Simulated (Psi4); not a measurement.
# HSE06/def2-SVP (core potential) run of C2HClFIn (SMILES C#[C][In]([F])[Cl])

Aim: the energy change on altering one bond length of C2HClFIn at HSE06/def2-SVP (core potential), from 2 runs. 

The calculation is run with Psi4 1.11.

1 further run of the same task is left out (set aside as unsound or not needed). Runs told in other sessions of the task aren't counted.

**1. The structure to begin with**

C2HClFIn: 6 atoms, total charge 0, spin state singlet. SMILES: `C#[C][In]([F])[Cl]`. The coordinates come from a PBE0-D4/def2-TZVP relaxation.

Bond lengths: C1–C2 1.206 Å, C2–In3 2.048 Å, In3–F4 1.933 Å, In3–Cl5 2.293 Å, C1–H6 1.067 Å. Angles: C1–C2–In3 179.4°, C2–In3–F4 120.7°, C2–In3–Cl5 127.6°, F4–In3–Cl5 111.7°, C2–C1–H6 179.8°.

**2. Energy and forces at HSE06/def2-SVP (core potential)**

The input, c2hclfin.xyz:

```xyz
6
C2HClFIn
C      1.088300     0.340300     1.700800
C      0.438900     0.120100     0.708700
In    -0.655800    -0.235700    -0.984700
F     -1.773600    -1.806600    -1.123700
Cl    -0.759200     1.049500    -2.880900
H      1.661500     0.532400     2.579900
```

The input, run_ase.py:

```python
import numpy as np
from ase.calculators.psi4 import Psi4
from ase.io import read

mol = read('c2hclfin.xyz')
calc = Psi4(atoms=mol, method='hse06', basis='def2-SVP', memory='2200MB', num_threads=1, charge=0, multiplicity=1, label='calc')
calc.psi4.set_options({'puream': True, 'e_convergence': 1e-09, 'd_convergence': 1e-08, 'scf_type': 'pk', 'dft_radial_points': 99, 'dft_spherical_points': 590})
mol.calc = calc

forces = mol.get_forces()
print(f'energy: {mol.get_potential_energy():.6f} eV')
print('forces / eV A^-1')
print(np.round(forces, 5))
```

Command:

```bash
$ python run_ase.py
```

calc.dat:

```text
[...]
    !!!  WARNING: ECP capability is in beta. Please check occupations closely.  !!!
[...]
  Running in c1 symmetry.
[...]
  Nuclear repulsion =  274.588230394353843
[...]
  Multiplicity = 1
[...]
  Nalpha       = 30
  Nbeta        = 30
[...]
    Number of basis functions: 91
[...]
   @RKS iter   1:  -826.10514296076485   -1.20543e+00   8.27503e-03 DIIS/ADIIS
[...]
   @RKS iter  12:  -826.39373112342980   -1.18234e-11   4.95897e-09 DIIS
[...]
    Orbital Energies [Eh]
    ---------------------
    Doubly Occupied:
       1A   -101.667408     2A    -24.701404     3A    -10.255105
       4A    -10.245964     5A     -9.511405     6A     -7.248563
       7A     -7.242595     8A     -7.241864     9A     -4.754126
      10A     -3.155665    11A     -3.147333    12A     -3.145055
      13A     -1.102213    14A     -0.854874    15A     -0.831003
      16A     -0.823132    17A     -0.821164    18A     -0.814614
      19A     -0.780346    20A     -0.764358    21A     -0.562090
      22A     -0.476230    23A     -0.399343    24A     -0.379795
      25A     -0.368969    26A     -0.350892    27A     -0.328288
      28A     -0.320388    29A     -0.314601    30A     -0.312101
[...]
  @RKS Final Energy:  -826.39373112342980
   => Energetics <=
    Nuclear Repulsion Energy =            274.5882303943538432
    One-Electron Energy =               -1759.5651965134393322
    Two-Electron Energy =                 709.8375969111547192
    DFT Exchange-Correlation Energy =     -51.2543619154989969
    Empirical Dispersion Energy =           0.0000000000000000
    VV10 Nonlocal Energy =                  0.0000000000000000
    Total Energy =                       -826.3937311234298022
[...]
 Multipole Moments:
 ------------------------------------------------------------------------------------
     Multipole            Electronic (a.u.)      Nuclear  (a.u.)        Total (a.u.)
 ------------------------------------------------------------------------------------
 L = 1.  Multiply by 2.5417464519 to convert [e a0] to [Debye]
 Dipole X            :         -6.7219832            7.4796576            0.7576744
 Dipole Y            :        -10.3065025           10.7658489            0.4593465
 Dipole Z            :          0.2945083            0.5966822            0.8911905
 Magnitude           :                                                    1.2566982
[...]
  -Total Gradient:
     Atom            X                  Y                   Z
    ------   -----------------  -----------------  -----------------
       1       -0.008252106194    -0.002743460471    -0.012702496267
       2        0.009386320832     0.002732980234     0.014948317503
       3       -0.001622331474     0.000621037419    -0.004028050686
       4        0.004379786129     0.006165804056     0.000532502858
       5        0.000149697265    -0.005469111079     0.007497624631
       6       -0.004091520888    -0.001353096788    -0.006286570690
[...]
```

Standard output:

```text
energy: -22487.318826 eV
forces / eV A^-1
[[ 0.42434  0.14107  0.65319]
 [-0.48266 -0.14054 -0.76867]
 [ 0.08342 -0.03194  0.20713]
 [-0.22522 -0.31706 -0.02738]
 [-0.0077   0.28123 -0.38554]
 [ 0.21039  0.06958  0.32327]]
```

It took 30 s on 1 thread of AMD EPYC 9R45 (Zen 5), shared host; peak memory 1 GiB.

**3. The distorted shape: the energy at HSE06/def2-SVP (core potential)**

The input, c2hclfin.inp:

```
memory 2200 MB

molecule system {
  0 1
  C      1.119318    -0.045235     2.269623
  C      0.469918    -0.265435     1.277523
  In    -0.624782    -0.621235    -0.415877
  F     -1.742582    -2.192135    -0.554877
  Cl    -0.759200     1.049500    -2.880900
  H      1.692518     0.146865     3.148723
  symmetry c1
  no_reorient
  no_com
}

set globals {
  basis                def2-SVP
  reference            rks
  puream               true
  e_convergence        1e-09
  d_convergence        1e-08
  scf_type             pk
  dft_radial_points    99
  dft_spherical_points 590
}

e, wfn = energy("hse06", return_wfn=True)
oeprop(wfn, "MAYER_INDICES", "MULLIKEN_CHARGES", "LOWDIN_CHARGES")
```

Command:

```bash
$ psi4 -n 1 c2hclfin.inp c2hclfin.out
```

c2hclfin.out:

```text
[...]
    !!!  WARNING: ECP capability is in beta. Please check occupations closely.  !!!
[...]
  Running in c1 symmetry.
[...]
  Nuclear repulsion =  248.938446878480789
[...]
  Multiplicity = 1
[...]
  Nalpha       = 30
  Nbeta        = 30
[...]
    Number of basis functions: 91
[...]
   @RKS iter   1:  -826.03857308003910   -1.33090e+00   8.34422e-03 DIIS/ADIIS
[...]
   @RKS iter  12:  -826.34051428996634   -3.97904e-12   8.85179e-09 DIIS
[...]
    Orbital Energies [Eh]
    ---------------------
    Doubly Occupied:
       1A   -101.627141     2A    -24.727332     3A    -10.273782
       4A    -10.265014     5A     -9.466872     6A     -7.205696
       7A     -7.197572     8A     -7.197345     9A     -4.779231
      10A     -3.180294    11A     -3.171585    12A     -3.170198
      13A     -1.125746    14A     -0.855159    15A     -0.845421
      16A     -0.845053    17A     -0.842914    18A     -0.834866
      19A     -0.781859    20A     -0.745145    21A     -0.577599
      22A     -0.489226    23A     -0.413645    24A     -0.390217
      25A     -0.386805    26A     -0.332968    27A     -0.332467
      28A     -0.305806    29A     -0.271947    30A     -0.270745
[...]
  @RKS Final Energy:  -826.34051428996634
   => Energetics <=
    Nuclear Repulsion Energy =            248.9384468784807893
    One-Electron Energy =               -1708.2274377827695844
    Two-Electron Energy =                 684.1337381377267093
    DFT Exchange-Correlation Energy =     -51.1852615234042503
    Empirical Dispersion Energy =           0.0000000000000000
    VV10 Nonlocal Energy =                  0.0000000000000000
    Total Energy =                       -826.3405142899663360
[...]
 Multipole Moments:
 ------------------------------------------------------------------------------------
     Multipole            Electronic (a.u.)      Nuclear  (a.u.)        Total (a.u.)
 ------------------------------------------------------------------------------------
 L = 1.  Multiply by 2.5417464519 to convert [e a0] to [Debye]
 Dipole X            :         58.4593791          -57.6028699            0.8565092
 Dipole Y            :         31.3904852          -31.4654612           -0.0749760
 Dipole Z            :         74.1115487          -72.3217293            1.7898194
 Magnitude           :                                                    1.9856190
[...]
  Mulliken Charges: (a.u.)
   Center  Symbol    Alpha    Beta     Spin     Total
       1     C     3.11788  3.11788  0.00000 -0.23575
       2     C     2.92553  2.92553  0.00000  0.14894
       3    IN    10.10449 10.10449  0.00000  0.79102
       4     F     4.70602  4.70602  0.00000 -0.41204
       5    CL     8.67759  8.67759  0.00000 -0.35518
       6     H     0.46849  0.46849  0.00000  0.06302
   Total alpha = 30.00000, Total beta = 30.00000, Total charge = -0.00000
  Lowdin Charges: (a.u.)
   Center  Symbol    Alpha    Beta     Spin     Total
[...]
```

It took 21 s on 1 thread of AMD EPYC 9R45 (Zen 5), shared host; peak memory 0.99 GiB.

**4. Outcome**

Level: HSE06/def2-SVP (core potential).

| quantity | value |
| --- | --- |
| first shape: total energy | -826.39373 Eh |
| first shape: dipole moment | 3.19 D |
| first shape: HOMO energy | -8.49 eV |
| first shape: LUMO energy | -2.28 eV |
| first shape: HOMO–LUMO gap | 6.22 eV |
| first shape: largest force on an atom | 0.918 eV/Å |
| distorted shape: total energy | -826.34051 Eh |
| distorted shape: dipole moment | 5.05 D |
| distorted shape: HOMO energy | -7.37 eV |
| distorted shape: LUMO energy | -4.11 eV |
| distorted shape: HOMO–LUMO gap | 3.26 eV |
| energy change with the In3–Cl5 bond stretched from 2.293 to 2.981 Å | 1.448 eV |

What this shows: With the In3–Cl5 bond stretched from 2.293 to 2.981 Å the energy rises by 1.45 eV (140 kJ/mol). The first shape isn't relaxed at this level, so the change isn't measured from a minimum. The largest force (first shape) is 0.92 eV/Å: the shape isn't a stationary point for this species at this level. Mulliken charges (distorted shape) run from -0.41 on F4 to +0.79 on In3; they depend strongly on the basis.
